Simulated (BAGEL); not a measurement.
# C2H5NSi (SMILES C[SiH2]C#N), step by step

Wanted: a single-point energy (HF/6-31G*), then a single-point energy (NEVPT2(2,2)/6-31G*), then a single-point energy (CASPT2(2,2)/6-31G*) of C2H5NSi. 

The results are computed with BAGEL 1.2.2.

2 further runs of the same task are left out: 2 set aside as unsound or not needed.

## (1) The system as given

C2H5NSi has 9 atoms, charge 0, and is taken as a singlet. SMILES: `C[SiH2]C#N`. The C1–Si2 distance was set to 4.275 Å, away from the relaxed value. At this shape a bond of the SMILES string is far longer than usual.

Bond lengths: Si2–C3 1.855 Å, C3–N4 1.152 Å, C1–H5 1.092 Å, C1–H6 1.092 Å, C1–H7 1.092 Å, Si2–H8 1.482 Å, Si2–H9 1.482 Å. Angles: Si2–C3–N4 178.8°, C3–Si2–H8 106.1°, C3–Si2–H9 106.1°, H8–Si2–H9 110.0°, H5–C1–H6 108.4°, H5–C1–H7 108.4°, H6–C1–H7 108.4°.

## (2) The energy at HF/6-31G(d) (density fitting with svp-jkfit, spherical functions) (run 1)

Contents of job.json:

```json
{ "bagel": [

{
  "title": "molecule",
  "basis": "6-31gs.json",
  "df_basis": "svp-jkfit",
  "angstrom": false,
  "geometry": [
    { "atom": "C", "xyz": [ -2.56011592,  5.40933158, -3.36187947 ] },
    { "atom": "Si", "xyz": [ -0.27741180, -1.04804211,  0.92275327 ] },
    { "atom": "C", "xyz": [  3.09593831, -1.71983975,  0.24528645 ] },
    { "atom": "N", "xyz": [  5.19164458, -2.10213134, -0.20333453 ] },
    { "atom": "H", "xyz": [ -2.33731721,  5.05973225, -5.38256361 ] },
    { "atom": "H", "xyz": [ -1.42779202,  7.05773968, -2.85599978 ] },
    { "atom": "H", "xyz": [ -4.54413937,  5.84264578, -2.99035931 ] },
    { "atom": "H", "xyz": [ -1.68809235, -3.36257867,  0.22109796 ] },
    { "atom": "H", "xyz": [ -0.44673126, -0.62512140,  3.68553286 ] }
  ]
},
{ "title": "hf" },
{ "title": "print", "file": "orbitals.molden", "orbitals": true }

]}
```

The basis set 6-31G* is read from a file made from the Basis Set Exchange's data (not shown).

Run with:

```
$ BAGEL_NUM_THREADS=1 BAGEL job.json > job.out
```

Standard output:

```text
* using 1 threads per process

  ===============================================================
  ===============================================================

  *** Geometry ***

  { "atom" : "C", "xyz" : [     -2.560116,      5.409332,     -3.361879 ] },
  { "atom" : "Si", "xyz" : [     -0.277412,     -1.048042,      0.922753 ] },
  { "atom" : "C", "xyz" : [      3.095938,     -1.719840,      0.245286 ] },
[... 5 lines of this table left out ...]
  { "atom" : "H", "xyz" : [     -0.446731,     -0.625121,      3.685533 ] },

  Number of auxiliary basis functions:      445

  Since a DF basis is specified, we compute 2- and 3-index integrals:
    o Being stored without compression. Storage requirement is 0.017 GB

  Number of basis functions:       70
  Number of electrons      :       38

    * METHOD: MOLECULE                             0.19

  *** RHF ***

  === Nuclear Repulsion ===
   112.4613309514

      * DIIS with orbital gradients will be used.

  === RHF iteration (6-31gs.json) ===
      0       -421.30035190          0.02884978           0.05
      1       -421.14830393          0.03506475           0.04
      2       -421.76620838          0.00285154           0.05
[... 13 lines of this table left out ...]
     16       -421.77528397          0.00000000           0.04
    * SCF iteration converged.

    * Permanent dipole moment:
           (    1.720498,    -1.230718,     0.356337) a.u.

    * METHOD: HF                                   0.89

    * METHOD: PRINT                                0.01

  ===============================================================
```

Run time: 1.2 s. Hardware: 1 thread of Arm Neoverse V1, shared host; peak memory 0.15 GiB.

## (3) A single-point energy at NEVPT2(2,2)/6-31G(d) (density fitting with svp-jkfit, spherical functions) (run 2)

Contents of input.json:

```json
{ "bagel" : [

{
  "title" : "molecule",
  "basis" : "6-31gs.json",
  "df_basis" : "svp-jkfit",
  "angstrom" : false,
  "geometry" : [
    { "atom" : "C", "xyz" : [ -2.56011592,  5.40933158, -3.36187947 ] },
    { "atom" : "Si", "xyz" : [ -0.27741180, -1.04804211,  0.92275327 ] },
    { "atom" : "C", "xyz" : [  3.09593831, -1.71983975,  0.24528645 ] },
    { "atom" : "N", "xyz" : [  5.19164458, -2.10213134, -0.20333453 ] },
    { "atom" : "H", "xyz" : [ -2.33731721,  5.05973225, -5.38256361 ] },
    { "atom" : "H", "xyz" : [ -1.42779202,  7.05773968, -2.85599978 ] },
    { "atom" : "H", "xyz" : [ -4.54413937,  5.84264578, -2.99035931 ] },
    { "atom" : "H", "xyz" : [ -1.68809235, -3.36257867,  0.22109796 ] },
    { "atom" : "H", "xyz" : [ -0.44673126, -0.62512140,  3.68553286 ] }
  ]
},
{ "title" : "hf" },
{ "title" : "casscf", "nstate" : 1, "nact" : 2, "nclosed" : 18, "active" : [19, 20], "maxiter" : 200, "natocc" : true },
{ "title" : "nevpt2", "nstate" : 1, "nact" : 2, "nclosed" : 18, "active" : [19, 20], "maxiter" : 200, "natocc" : true, "ncore" : 8 },
{ "title" : "print", "file" : "orbitals.molden", "orbitals" : true }

]}
```

The basis set 6-31G* is read from a file made from the Basis Set Exchange's data (not shown).

Run with:

```
$ BAGEL_NUM_THREADS=1 BAGEL input.json > input.out
```

Standard output:

```text
* using 1 threads per process

  ===============================================================
  ===============================================================

  *** Geometry ***

  { "atom" : "C", "xyz" : [     -2.560116,      5.409332,     -3.361879 ] },
  { "atom" : "Si", "xyz" : [     -0.277412,     -1.048042,      0.922753 ] },
  { "atom" : "C", "xyz" : [      3.095938,     -1.719840,      0.245286 ] },
[... 5 lines of this table left out ...]
  { "atom" : "H", "xyz" : [     -0.446731,     -0.625121,      3.685533 ] },

[... 23 lines left out ...]
    * SCF iteration converged.
[... 1 line left out ...]
    * Permanent dipole moment:
[... 27 lines left out ...]
    * Second-order optimization converged. *
[... 9 lines left out ...]
     * ci vector, state   0, <S^2> = 0.0000
[... 3 lines left out ...]
    * METHOD: CASSCF                               1.59

    * freezing 8 orbitals

  === DF-NEVPT2 calculation ===

    * 3-index integral transformation done
    * assembly done

      NEVPT2 correlation energy:   -0.4509533259      0.11

          (+0)     -0.3939493700
          (+0)'    -0.0075743695
          (+1)     -0.0108489224
          (+1)'    -0.0000000000
          (+2)     -0.0000446835
          (-1)     -0.0384534766
          (-1)'     0.0000000000
          (-2)     -0.0000825040

      NEVPT2 total energy:       -422.3482157094

    * METHOD: NEVPT2                               0.19

    * METHOD: PRINT                                0.01

  ===============================================================
```

Run time: 3 s. Hardware: 1 thread of Arm Neoverse V1, shared host; peak memory 0.15 GiB.

## (4) A single-point energy at CASPT2(2,2)/6-31G(d) (density fitting with svp-jkfit, spherical functions) (run 3)

Contents of input.json:

```json
{ "bagel" : [

{
  "title" : "molecule",
  "basis" : "6-31gs.json",
  "df_basis" : "svp-jkfit",
  "angstrom" : false,
  "geometry" : [
    { "atom" : "C", "xyz" : [    -2.56011592,     5.40933158,    -3.36187947 ] },
    { "atom" : "Si", "xyz" : [    -0.27741180,    -1.04804211,     0.92275327 ] },
    { "atom" : "C", "xyz" : [     3.09593831,    -1.71983975,     0.24528645 ] },
    { "atom" : "N", "xyz" : [     5.19164458,    -2.10213134,    -0.20333453 ] },
    { "atom" : "H", "xyz" : [    -2.33731721,     5.05973225,    -5.38256361 ] },
    { "atom" : "H", "xyz" : [    -1.42779202,     7.05773968,    -2.85599978 ] },
    { "atom" : "H", "xyz" : [    -4.54413937,     5.84264578,    -2.99035931 ] },
    { "atom" : "H", "xyz" : [    -1.68809235,    -3.36257867,     0.22109796 ] },
    { "atom" : "H", "xyz" : [    -0.44673126,    -0.62512140,     3.68553286 ] }
  ]
},

{
  "title" : "hf"
},

{
  "title" : "casscf",
  "nstate" : 1,
  "nact" : 2,
  "nclosed" : 18,
  "active" : [19, 20],
  "maxiter" : 200,
  "natocc" : true
},

{
  "title" : "print",
  "file" : "orbitals.molden",
  "orbitals" : true
},

{
  "title" : "smith",
  "method" : "caspt2",
  "ms" : true,
  "xms" : true,
  "sssr" : true,
  "shift" : 0.2,
  "shift_imag" : true,
  "ncore" : 8
}

]}
```

The basis set 6-31G* is read from a file made from the Basis Set Exchange's data (not shown).

Run with:

```
$ BAGEL_NUM_THREADS=1 BAGEL input.json > input.out
```

Standard output:

```text
* using 1 threads per process

  ===============================================================
  ===============================================================

  *** Geometry ***

  { "atom" : "C", "xyz" : [     -2.560116,      5.409332,     -3.361879 ] },
  { "atom" : "Si", "xyz" : [     -0.277412,     -1.048042,      0.922753 ] },
  { "atom" : "C", "xyz" : [      3.095938,     -1.719840,      0.245286 ] },
[... 5 lines of this table left out ...]
  { "atom" : "H", "xyz" : [     -0.446731,     -0.625121,      3.685533 ] },

[... 25 lines left out ...]
    * Permanent dipole moment:
[... 37 lines left out ...]
     * ci vector, state   0, <S^2> = 0.0000
[... 21 lines left out ...]
       #      aibj      arbs      arbi      airj      risj      airs      arst      rist         Etot      error   time
[... 7 lines left out ...]
      ------------------------------------------------------------------------------------------------------------------

    * CASPT2 energy : state  0     -422.3546364161
        w/o shift correction       -422.3512268080
        reference weight              0.8489564316

    * METHOD: SMITH                                0.31

  ===============================================================
```

It took 3.3 s on 1 thread of Arm Neoverse V1, shared host; peak memory 0.15 GiB.

## (5) Results

| quantity | value |
| --- | --- |
| run 1, HF/6-31G*: total energy | -421.77528 Eh |
| run 1, HF/6-31G*: dipole moment | 5.45 D |
| run 1, HF/6-31G*: HOMO energy | -7.17 eV |
| run 1, HF/6-31G*: LUMO energy | -1.94 eV |
| run 1, HF/6-31G*: HOMO–LUMO gap | 5.23 eV |
| run 2, NEVPT2(2,2)/6-31G*: total energy | -422.34822 Eh |
| run 3, CASPT2(2,2)/6-31G*: total energy | -422.35464 Eh |

What this shows: One bond (run 1, HF/6-31G*) is far stretched, which a spin-restricted single reference describes badly; a broken-symmetry solution may lie lower.
